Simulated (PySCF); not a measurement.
# C3H3I: NMR shieldings, spin-spin couplings, relativistic core levels

Aim: compute the NMR shieldings, spin-spin couplings, relativistic core levels of C3H3I (`C#CCI`).

Computed with PySCF 2.14.0 and routines of our own; the level stands in each step. Atoms count from 0.

## 1. The starting structure

7 atoms, charge 0, multiplicity 1; geometry from: GFN2-xTB.

## 2. Optimising the geometry at PBE0-D3(BJ)/def2-SVP

What the job is given:

```
{"job": {"xc": "PBE0", "basis": "def2-SVP", "d3": "d3bj", "grid": 1, "maxiter": 30, "shake": 0.01, "kind": "geom"}, "charge": 0, "multiplicity": 1}
C      1.703480     0.306280     0.376080
C      0.550850    -0.014860     0.151150
C     -0.819980    -0.382360    -0.129920
I     -1.910140     1.309240    -0.903000
H      2.672210     0.602060     0.559360
H     -1.319040    -0.693300     0.780880
H     -0.843450    -1.156150    -0.884470
```

On the command line:

```bash
OMP_NUM_THREADS=1 python heavy_run.py task.json out
```

One launch serves the whole session: the jobs run in the order shown.

The log of the run:

```text
step   0  E = -413.52992306  max force = 0.051466
step   1  E = -413.52489071  max force = 0.055173
step   2  E = -413.53066113  max force = 0.031526
step   3  E = -413.53179553  max force = 0.010349
step   4  E = -413.53245469  max force = 0.008339
step   5  E = -413.53268837  max force = 0.002343
step   6  E = -413.53269686  max force = 0.000436
optimisation converged
```

Wall time 22 s (1 thread of Arm Neoverse V1, shared host); peak memory 0.36 GiB.

Relaxation path: (the energy doesn't fall at every step)

```csv
step,energy from step 0 (eV),largest force component (eV/Å)
0,0.0000,2.6465
1,0.1369,2.8371
2,-0.0201,1.6211
3,-0.0510,0.5322
4,-0.0689,0.4288
5,-0.0752,0.1205
6,-0.0755,0.0224
```

Close pairs (by a distance rule), those that changed most:

```csv
bond,before (Å),after (Å),change (Å)
C0–H4,1.029,1.074,+0.045
C2–I3,2.156,2.177,+0.021
C2–H6,1.081,1.098,+0.017
C2–H5,1.084,1.098,+0.014
C1–C2,1.447,1.438,-0.008
C0–C1,1.217,1.211,-0.006
```

The end geometry stands in the next job.

```csv
at the end point,value
point group (found at 0.08 Å tolerance),Cs
"rotational constants (GHz, main isotopes)","19.569, 1.700, 1.580"
dipole moment (D),1.35
```

## 3. NMR shieldings: PBE0/pcJ-1 I:dyall-v2z, spin–orbit

What the job is given:

```
{"job": {"kind": "hnmr", "xc": "PBE0", "basis": {"default": "pcJ-1", "I": "dyall-v2z"}, "rel": "so"}, "charge": 0, "multiplicity": 1}
C      1.618319     0.622828     0.383245
C      0.546805     0.110532     0.144999
C     -0.721900    -0.509740    -0.128267
I     -2.183158     0.877444    -0.952420
H      2.567306     1.080291     0.593552
H     -1.190559    -0.907251     0.781501
H     -0.638676    -1.309484    -0.875723
```

Level: PBE0/pcJ-1 I:dyall-v2z GIAO NMR shielding, X2C with spin-orbit coupling, screened-nuclear two-electron part, Gaussian nuclei, gas phase.

The log of the run:

```text
spin-free SCF
coarse grid: 30984 points
cycle   1  E = -7231.2635453209  dE =  5.264e-02  |g| = 3.750e-01  |ddm| = 2.534e+00
cycle   2  E = -7231.2593574700  dE =  4.188e-03  |g| = 3.481e-01  |ddm| = 7.390e-01
cycle   3  E = -7231.2823240301  dE = -2.297e-02  |g| = 1.570e-01  |ddm| = 3.903e-01
cycle   4  E = -7231.2872569649  dE = -4.933e-03  |g| = 7.559e-02  |ddm| = 1.463e-01
cycle   5  E = -7231.2885908590  dE = -1.334e-03  |g| = 1.088e-02  |ddm| = 5.040e-02
cycle   6  E = -7231.2886150584  dE = -2.420e-05  |g| = 3.432e-03  |ddm| = 1.112e-02
cycle   7  E = -7231.2886183132  dE = -3.255e-06  |g| = 7.337e-04  |ddm| = 4.819e-03
final grid: 63784 points
cycle   8  E = -7231.2893542421  dE = -3.741e-06  |g| = 3.540e-03  |ddm| = 2.184e-03
cycle   9  E = -7231.2893540878  dE =  1.543e-07  |g| = 1.355e-03  |ddm| = 2.437e-03
cycle  10  E = -7231.2893541123  dE = -2.447e-08  |g| = 1.256e-03  |ddm| = 2.560e-03
cycle  11  E = -7231.2893544245  dE = -3.122e-07  |g| = 1.944e-04  |ddm| = 1.218e-03
cycle  12  E = -7231.2893544325  dE = -8.014e-09  |g| = 4.277e-05  |ddm| = 1.357e-04
converged SCF energy = -7231.2893544325
two-component SCF
cycle   1  E = -7230.3564538010  dE = -7.230e+03  |FDS-SDF| = 1.219e+02
cycle   2  E = -7232.5237327108  dE = -2.167e+00  |FDS-SDF| = 3.993e-01
cycle   3  E = -7232.5247051475  dE = -9.724e-04  |FDS-SDF| = 1.560e-02
cycle   4  E = -7232.5247970709  dE = -9.192e-05  |FDS-SDF| = 8.242e-03
cycle   5  E = -7232.5248132815  dE = -1.621e-05  |FDS-SDF| = 2.664e-03
cycle   6  E = -7232.5248221719  dE = -8.890e-06  |FDS-SDF| = 1.063e-03
cycle   7  E = -7232.5248230640  dE = -8.921e-07  |FDS-SDF| = 4.080e-04
cycle   8  E = -7232.5248231260  dE = -6.201e-08  |FDS-SDF| = 1.059e-04
cycle   9  E = -7232.5248231284  dE = -2.407e-09  |FDS-SDF| = 5.624e-05
converged, E = -7232.5248231284

Field gradients (au) and densities at the nuclei (bohr^-3)
atom        Vxx        Vyy        Vzz        centre      nuclear mean
  0 C      0.0847     0.1439    -0.2285        126.011        126.009
  1 C      0.1027     0.1172    -0.2199        126.026        126.024
  2 C     -0.0792    -0.2384     0.3176        125.744        125.741
  3 I     -6.4232    -6.5579    12.9811     246058.570     238252.584
  4 H     -0.1662    -0.1680     0.3343          0.450          0.450
  5 H     -0.1354    -0.1449     0.2803          0.467          0.467
  6 H     -0.1354    -0.1450     0.2804          0.467          0.467
without picture change
  3 I                           14.0838                    537970.906

Core orbital energies (eV)
atom   shell        mean    spread
  3 I  1s       -33018.747   0.000
  3 I  2s        -5126.102   0.000
  3 I  3s        -1045.097   0.000
  3 I  4s         -187.545   0.000
  3 I  5s          -19.429   0.000
  3 I  2p1/2     -4805.925   0.000
  3 I  2p3/2     -4507.736   0.039
  3 I  3p1/2      -912.585   0.000
  3 I  3p3/2      -855.886   0.112
  3 I  4p1/2      -140.732   0.000
  3 I  4p3/2      -129.640   0.276
  3 I  3d3/2      -623.159   0.112
  3 I  3d5/2      -611.396   0.145
  3 I  4d3/2       -53.948   0.336
  3 I  4d5/2       -52.183   0.450

Shielding tensors (ppm)
atom      isotropic    diamagn.    paramagn.     s11        s22        s33       span
  0 C       104.06      260.28     -156.22      40.21      41.95     230.04     189.83
  1 C       101.47      252.49     -151.01      -4.73      11.32     297.82     302.55
  2 C       209.33      245.44      -36.11     176.26     211.08     240.65      64.39
  3 I      4822.78     5085.89     -263.11    3731.35    4412.31    6324.68    2593.33
  4 H        28.84       30.90       -2.06      24.06      24.25      38.20      14.13
  5 H        27.77       27.80       -0.03      19.03      27.26      37.02      17.99
  6 H        27.78       27.80       -0.03      19.02      27.27      37.04      18.01
```

It took 2.1 min on 1 thread of Arm Neoverse V1, shared host; peak memory 1.2 GiB.

Key values:

```csv
quantity,value
energy from spin-orbit coupling,-1.2355 Eh
```

## 4. Spin-spin couplings: PBE0/pcJ-1 I:dyall-v2z, spin–orbit

Settings changed since step 3:

```diff
@@ -1,2 +1,2 @@
-{"job": {"kind": "hnmr", "xc": "PBE0", "basis": {"default": "pcJ-1", "I": "dyall-v2z"}, "rel": "so"}, "charge": 0, "multiplicity": 1}
+{"job": {"kind": "hj", "xc": "PBE0", "basis": {"default": "pcJ-1", "I": "dyall-v2z"}, "rel": "so", "atoms": [3]}, "charge": 0, "multiplicity": 1}
 C      1.618319     0.622828     0.383245
```

Method: PBE0/pcJ-1 I:dyall-v2z indirect spin-spin coupling, X2C with spin-orbit coupling, screened-nuclear two-electron part, Gaussian nuclei, gas phase.

The log of the run:

```text
spin-free SCF
coarse grid: 30984 points
cycle   1  E = -7231.2635453209  dE =  5.264e-02  |g| = 3.750e-01  |ddm| = 2.534e+00
cycle   2  E = -7231.2593574700  dE =  4.188e-03  |g| = 3.481e-01  |ddm| = 7.390e-01
cycle   3  E = -7231.2823240301  dE = -2.297e-02  |g| = 1.570e-01  |ddm| = 3.903e-01
cycle   4  E = -7231.2872569649  dE = -4.933e-03  |g| = 7.559e-02  |ddm| = 1.463e-01
cycle   5  E = -7231.2885908590  dE = -1.334e-03  |g| = 1.088e-02  |ddm| = 5.040e-02
cycle   6  E = -7231.2886150584  dE = -2.420e-05  |g| = 3.432e-03  |ddm| = 1.112e-02
cycle   7  E = -7231.2886183132  dE = -3.255e-06  |g| = 7.337e-04  |ddm| = 4.819e-03
final grid: 63784 points
cycle   8  E = -7231.2893542421  dE = -3.741e-06  |g| = 3.540e-03  |ddm| = 2.184e-03
cycle   9  E = -7231.2893540878  dE =  1.543e-07  |g| = 1.355e-03  |ddm| = 2.437e-03
cycle  10  E = -7231.2893541123  dE = -2.447e-08  |g| = 1.256e-03  |ddm| = 2.560e-03
cycle  11  E = -7231.2893544245  dE = -3.122e-07  |g| = 1.944e-04  |ddm| = 1.218e-03
cycle  12  E = -7231.2893544325  dE = -8.014e-09  |g| = 4.277e-05  |ddm| = 1.357e-04
converged SCF energy = -7231.2893544325
two-component SCF
cycle   1  E = -7230.3564538010  dE = -7.230e+03  |FDS-SDF| = 1.219e+02
cycle   2  E = -7232.5237327108  dE = -2.167e+00  |FDS-SDF| = 3.993e-01
cycle   3  E = -7232.5247051475  dE = -9.724e-04  |FDS-SDF| = 1.560e-02
cycle   4  E = -7232.5247970709  dE = -9.192e-05  |FDS-SDF| = 8.242e-03
cycle   5  E = -7232.5248132815  dE = -1.621e-05  |FDS-SDF| = 2.664e-03
cycle   6  E = -7232.5248221719  dE = -8.890e-06  |FDS-SDF| = 1.063e-03
cycle   7  E = -7232.5248230640  dE = -8.921e-07  |FDS-SDF| = 4.080e-04
cycle   8  E = -7232.5248231260  dE = -6.201e-08  |FDS-SDF| = 1.059e-04
cycle   9  E = -7232.5248231284  dE = -2.407e-09  |FDS-SDF| = 5.624e-05
converged, E = -7232.5248231284

Indirect spin-spin couplings
  i        j     bonds      J/Hz   K/1e19 T2/J   anisotropy/Hz
  3 127I    0  13C    3        6.51       10.70        25.6
  3 127I    1  13C    2       -2.07       -3.40        48.7
  3 127I    2  13C    1      -68.09     -111.87        37.9
  3 127I    4   1H    4       -2.96       -1.22       -10.3
  3 127I    5   1H    2       22.95        9.48        32.9
  3 127I    6   1H    2       23.00        9.50        32.8
```

It took 1.7 min on 1 thread of Arm Neoverse V1, shared host; peak memory 0.83 GiB.

Key values:

```csv
quantity,value
energy from spin-orbit coupling,-1.2355 Eh
```

## 5. Relativistic core levels: PBE0/pcJ-1 I:dyall-v2z, spin–orbit

What the job is given:

```
{"job": {"kind": "hxps", "xc": "PBE0", "basis": {"default": "pcJ-1", "I": "dyall-v2z"}, "rel": "so", "holes": [[3, "3d"], [3, "4d"]]}, "charge": 0, "multiplicity": 1}
C      1.618319     0.622828     0.383245
C      0.546805     0.110532     0.144999
C     -0.721900    -0.509740    -0.128267
I     -2.183158     0.877444    -0.952420
H      2.567306     1.080291     0.593552
H     -1.190559    -0.907251     0.781501
H     -0.638676    -1.309484    -0.875723
```

Level: PBE0/pcJ-1 I:dyall-v2z core ionisation, delta-SCF with one localised hole, X2C with spin-orbit coupling, screened-nuclear two-electron part, Gaussian nuclei, gas phase.

The log of the run:

```text
spin-free SCF
coarse grid: 30984 points
cycle   1  E = -7231.2635453209  dE =  5.264e-02  |g| = 3.750e-01  |ddm| = 2.534e+00
cycle   2  E = -7231.2593574700  dE =  4.188e-03  |g| = 3.481e-01  |ddm| = 7.390e-01
cycle   3  E = -7231.2823240301  dE = -2.297e-02  |g| = 1.570e-01  |ddm| = 3.903e-01
cycle   4  E = -7231.2872569649  dE = -4.933e-03  |g| = 7.559e-02  |ddm| = 1.463e-01
cycle   5  E = -7231.2885908590  dE = -1.334e-03  |g| = 1.088e-02  |ddm| = 5.040e-02
cycle   6  E = -7231.2886150584  dE = -2.420e-05  |g| = 3.432e-03  |ddm| = 1.112e-02
cycle   7  E = -7231.2886183132  dE = -3.255e-06  |g| = 7.337e-04  |ddm| = 4.819e-03
final grid: 63784 points
cycle   8  E = -7231.2893542421  dE = -3.741e-06  |g| = 3.540e-03  |ddm| = 2.184e-03
cycle   9  E = -7231.2893540878  dE =  1.543e-07  |g| = 1.355e-03  |ddm| = 2.437e-03
cycle  10  E = -7231.2893541123  dE = -2.447e-08  |g| = 1.256e-03  |ddm| = 2.560e-03
cycle  11  E = -7231.2893544245  dE = -3.122e-07  |g| = 1.944e-04  |ddm| = 1.218e-03
cycle  12  E = -7231.2893544325  dE = -8.014e-09  |g| = 4.277e-05  |ddm| = 1.357e-04
converged SCF energy = -7231.2893544325
two-component SCF
cycle   1  E = -7230.3564538010  dE = -7.230e+03  |FDS-SDF| = 1.219e+02
cycle   2  E = -7232.5237327108  dE = -2.167e+00  |FDS-SDF| = 3.993e-01
cycle   3  E = -7232.5247051475  dE = -9.724e-04  |FDS-SDF| = 1.560e-02
cycle   4  E = -7232.5247970709  dE = -9.192e-05  |FDS-SDF| = 8.242e-03
cycle   5  E = -7232.5248132815  dE = -1.621e-05  |FDS-SDF| = 2.664e-03
cycle   6  E = -7232.5248221719  dE = -8.890e-06  |FDS-SDF| = 1.063e-03
cycle   7  E = -7232.5248230640  dE = -8.921e-07  |FDS-SDF| = 4.080e-04
cycle   8  E = -7232.5248231260  dE = -6.201e-08  |FDS-SDF| = 1.059e-04
cycle   9  E = -7232.5248231284  dE = -2.407e-09  |FDS-SDF| = 5.624e-05
converged, E = -7232.5248231284

Field gradients (au) and densities at the nuclei (bohr^-3)
atom        Vxx        Vyy        Vzz        centre      nuclear mean
  0 C      0.0847     0.1439    -0.2285        126.011        126.009
  1 C      0.1027     0.1172    -0.2199        126.026        126.024
  2 C     -0.0792    -0.2384     0.3176        125.744        125.741
  3 I     -6.4232    -6.5579    12.9811     246058.570     238252.584
  4 H     -0.1662    -0.1680     0.3343          0.450          0.450
  5 H     -0.1354    -0.1449     0.2803          0.467          0.467
  6 H     -0.1354    -0.1450     0.2804          0.467          0.467
without picture change
  3 I                           14.0838                    537970.906

Core orbital energies (eV)
atom   shell        mean    spread
  3 I  1s       -33018.747   0.000
  3 I  2s        -5126.102   0.000
  3 I  3s        -1045.097   0.000
  3 I  4s         -187.545   0.000
  3 I  5s          -19.429   0.000
  3 I  2p1/2     -4805.925   0.000
  3 I  2p3/2     -4507.736   0.039
  3 I  3p1/2      -912.585   0.000
  3 I  3p3/2      -855.886   0.112
  3 I  4p1/2      -140.732   0.000
  3 I  4p3/2      -129.640   0.276
  3 I  3d3/2      -623.159   0.112
  3 I  3d5/2      -611.396   0.145
  3 I  4d3/2       -53.948   0.336
  3 I  4d5/2       -52.183   0.450

hole in 3d5/2 of atom 3
cycle   1  E = -7208.8985843233  dE = -7.209e+03  |FDS-SDF| = 4.793e+00
cycle   2  E = -7209.1400938565  dE = -2.415e-01  |FDS-SDF| = 3.499e+00
cycle   3  E = -7209.5937521172  dE = -4.537e-01  |FDS-SDF| = 2.050e-01
cycle   4  E = -7209.5935161367  dE =  2.360e-04  |FDS-SDF| = 1.927e-01
cycle   5  E = -7209.6024347984  dE = -8.919e-03  |FDS-SDF| = 4.656e-02
cycle   6  E = -7209.6029326461  dE = -4.978e-04  |FDS-SDF| = 5.668e-03
cycle   7  E = -7209.6029424191  dE = -9.773e-06  |FDS-SDF| = 1.303e-03
cycle   8  E = -7209.6029430340  dE = -6.149e-07  |FDS-SDF| = 4.386e-04
cycle   9  E = -7209.6029431162  dE = -8.218e-08  |FDS-SDF| = 2.079e-04
converged, E = -7209.6029431162
hole in 4d5/2 of atom 3
cycle   1  E = -7230.2454484882  dE = -7.230e+03  |FDS-SDF| = 1.265e+00
cycle   2  E = -7230.3256160508  dE = -8.017e-02  |FDS-SDF| = 1.280e+00
cycle   3  E = -7230.4560639555  dE = -1.304e-01  |FDS-SDF| = 1.295e-01
cycle   4  E = -7230.4568535135  dE = -7.896e-04  |FDS-SDF| = 9.894e-02
cycle   5  E = -7230.4592447060  dE = -2.391e-03  |FDS-SDF| = 1.556e-02
cycle   6  E = -7230.4593019241  dE = -5.722e-05  |FDS-SDF| = 5.214e-03
cycle   7  E = -7230.4593107249  dE = -8.801e-06  |FDS-SDF| = 7.556e-04
cycle   8  E = -7230.4593114855  dE = -7.606e-07  |FDS-SDF| = 2.997e-04
cycle   9  E = -7230.4593116872  dE = -2.017e-07  |FDS-SDF| = 1.695e-04
cycle  10  E = -7230.4593117699  dE = -8.264e-08  |FDS-SDF| = 9.545e-05
converged, E = -7230.4593117699

Core binding energies (eV)
atom   line    delta-SCF   -orbital   splitting
  3 I  3d5/2     623.713     611.40    11.763
  3 I  4d5/2      56.165      52.18     1.765
```

Wall time 1.7 min (1 thread of Arm Neoverse V1, shared host); peak memory 0.98 GiB.

In short:

```csv
quantity,value
energy from spin-orbit coupling,-1.2355 Eh
```

## 6. NMR shieldings: PBE0/pcJ-1 I:dyall-v2z, non-relativistic

What the job is given:

```
{"job": {"kind": "hnmr", "xc": "PBE0", "basis": {"default": "pcJ-1", "I": "dyall-v2z"}, "rel": "nr"}, "charge": 0, "multiplicity": 1}
C      1.618319     0.622828     0.383245
C      0.546805     0.110532     0.144999
C     -0.721900    -0.509740    -0.128267
I     -2.183158     0.877444    -0.952420
H      2.567306     1.080291     0.593552
H     -1.190559    -0.907251     0.781501
H     -0.638676    -1.309484    -0.875723
```

Level: PBE0/pcJ-1 I:dyall-v2z GIAO NMR shielding, non-relativistic, Gaussian nuclei, gas phase.

The log of the run:

```text
non-relativistic SCF
coarse grid: 30984 points
cycle   1  E = -7035.8186040505  dE = -2.447e+02  |g| = 8.517e+00  |ddm| = 3.432e+00
cycle   2  E = -7035.9318121759  dE = -1.132e-01  |g| = 2.310e+00  |ddm| = 1.170e+00
cycle   3  E = -7035.9905467214  dE = -5.873e-02  |g| = 9.468e-01  |ddm| = 1.177e+00
cycle   4  E = -7036.0285911202  dE = -3.804e-02  |g| = 3.541e-01  |ddm| = 7.520e-01
cycle   5  E = -7036.0568920953  dE = -2.830e-02  |g| = 1.140e-01  |ddm| = 2.887e-01
cycle   6  E = -7036.0596318247  dE = -2.740e-03  |g| = 1.529e-02  |ddm| = 9.634e-02
cycle   7  E = -7036.0596955565  dE = -6.373e-05  |g| = 5.321e-03  |ddm| = 2.406e-02
cycle   8  E = -7036.0597026981  dE = -7.142e-06  |g| = 1.023e-03  |ddm| = 5.858e-03
final grid: 63784 points
cycle   9  E = -7036.0598913986  dE =  4.355e-09  |g| = 1.146e-03  |ddm| = 2.271e-03
cycle  10  E = -7036.0598912758  dE =  1.227e-07  |g| = 1.296e-03  |ddm| = 2.245e-03
cycle  11  E = -7036.0598916812  dE = -4.053e-07  |g| = 2.960e-04  |ddm| = 1.265e-03
cycle  12  E = -7036.0598917004  dE = -1.927e-08  |g| = 1.219e-04  |ddm| = 2.961e-04
cycle  13  E = -7036.0598917037  dE = -3.250e-09  |g| = 2.988e-05  |ddm| = 8.426e-05
converged SCF energy = -7036.0598917037
check of the scalar solution
cycle   1  E = -7036.0598917037  dE = -7.036e+03  |FDS-SDF| = 2.988e-05
cycle   2  E = -7036.0598917036  dE =  6.457e-11  |FDS-SDF| = 3.749e-05
converged, E = -7036.0598917036

Field gradients (au) and densities at the nuclei (bohr^-3)
atom        Vxx        Vyy        Vzz        centre      nuclear mean
  0 C      0.0865     0.1433    -0.2298        125.439        125.436
  1 C      0.1008     0.1156    -0.2164        125.451        125.449
  2 C     -0.0827    -0.2409     0.3236        125.167        125.165
  3 I     -5.4984    -5.6179    11.1162     104143.743     103767.486
  4 H     -0.1663    -0.1681     0.3343          0.450          0.450
  5 H     -0.1350    -0.1450     0.2799          0.466          0.466
  6 H     -0.1350    -0.1450     0.2800          0.466          0.466

Core orbital energies (eV)
atom   shell        mean    spread
  3 I  1s       -31741.741   0.000
  3 I  2s        -4806.225   0.000
  3 I  3s         -977.678   0.000
  3 I  4s         -174.040   0.000
  3 I  5s          -18.256   0.000
  3 I  2p        -4513.983   0.058
  3 I  3p         -854.342   0.168
  3 I  4p         -130.297   0.417
  3 I  3d         -625.820   0.157
  3 I  4d          -55.405   0.488

Shielding tensors (ppm)
atom      isotropic    diamagn.    paramagn.     s11        s22        s33       span
  0 C       101.85      261.28     -159.43      36.53      39.14     229.89     193.37
  1 C       100.37      253.47     -153.10      -7.99       9.20     299.88     307.87
  2 C       174.00      245.62      -71.63     153.41     182.52     186.05      32.64
  3 I      3529.88     5503.00    -1973.12    2258.29    2909.11    5422.26    3163.98
  4 H        28.85       30.93       -2.08      24.03      24.09      38.42      14.39
  5 H        28.01       27.65        0.36      19.58      27.22      37.25      17.67
  6 H        28.02       27.65        0.37      19.57      27.23      37.26      17.69
```

Run time: 31 s. Hardware: 1 thread of Arm Neoverse V1, shared host; peak memory 0.98 GiB.

## 7. Spin-spin couplings: PBE0/pcJ-1 I:dyall-v2z, non-relativistic

Settings changed since step 6:

```diff
@@ -1,2 +1,2 @@
-{"job": {"kind": "hnmr", "xc": "PBE0", "basis": {"default": "pcJ-1", "I": "dyall-v2z"}, "rel": "nr"}, "charge": 0, "multiplicity": 1}
+{"job": {"kind": "hj", "xc": "PBE0", "basis": {"default": "pcJ-1", "I": "dyall-v2z"}, "rel": "nr", "atoms": [3]}, "charge": 0, "multiplicity": 1}
 C      1.618319     0.622828     0.383245
```

Method: PBE0/pcJ-1 I:dyall-v2z indirect spin-spin coupling, non-relativistic, Gaussian nuclei, gas phase.

The log of the run:

```text
non-relativistic SCF
coarse grid: 30984 points
cycle   1  E = -7035.8186040505  dE = -2.447e+02  |g| = 8.517e+00  |ddm| = 3.432e+00
cycle   2  E = -7035.9318121759  dE = -1.132e-01  |g| = 2.310e+00  |ddm| = 1.170e+00
cycle   3  E = -7035.9905467214  dE = -5.873e-02  |g| = 9.468e-01  |ddm| = 1.177e+00
cycle   4  E = -7036.0285911202  dE = -3.804e-02  |g| = 3.541e-01  |ddm| = 7.520e-01
cycle   5  E = -7036.0568920953  dE = -2.830e-02  |g| = 1.140e-01  |ddm| = 2.887e-01
cycle   6  E = -7036.0596318247  dE = -2.740e-03  |g| = 1.529e-02  |ddm| = 9.634e-02
cycle   7  E = -7036.0596955565  dE = -6.373e-05  |g| = 5.321e-03  |ddm| = 2.406e-02
cycle   8  E = -7036.0597026981  dE = -7.142e-06  |g| = 1.023e-03  |ddm| = 5.858e-03
final grid: 63784 points
cycle   9  E = -7036.0598913986  dE =  4.355e-09  |g| = 1.146e-03  |ddm| = 2.271e-03
cycle  10  E = -7036.0598912758  dE =  1.227e-07  |g| = 1.296e-03  |ddm| = 2.245e-03
cycle  11  E = -7036.0598916812  dE = -4.053e-07  |g| = 2.960e-04  |ddm| = 1.265e-03
cycle  12  E = -7036.0598917004  dE = -1.927e-08  |g| = 1.219e-04  |ddm| = 2.961e-04
cycle  13  E = -7036.0598917037  dE = -3.250e-09  |g| = 2.988e-05  |ddm| = 8.426e-05
converged SCF energy = -7036.0598917037
two-component SCF
cycle   1  E = -7036.0598917037  dE = -7.036e+03  |FDS-SDF| = 2.988e-05
cycle   2  E = -7036.0598917036  dE =  1.055e-10  |FDS-SDF| = 3.749e-05
converged, E = -7036.0598917036

Indirect spin-spin couplings
  i        j     bonds      J/Hz   K/1e19 T2/J   anisotropy/Hz
  3 127I    0  13C    3        7.00       11.50        33.9
  3 127I    1  13C    2       -0.26       -0.43        42.8
  3 127I    2  13C    1      -65.49     -107.60       125.5
  3 127I    4   1H    4       -2.22       -0.92       -15.3
  3 127I    5   1H    2       21.30        8.80       -40.5
  3 127I    6   1H    2       21.33        8.81       -40.4
```

It took 72 s on 1 thread of Arm Neoverse V1, shared host; peak memory 0.85 GiB.

(Continued in part 2 of 2.)
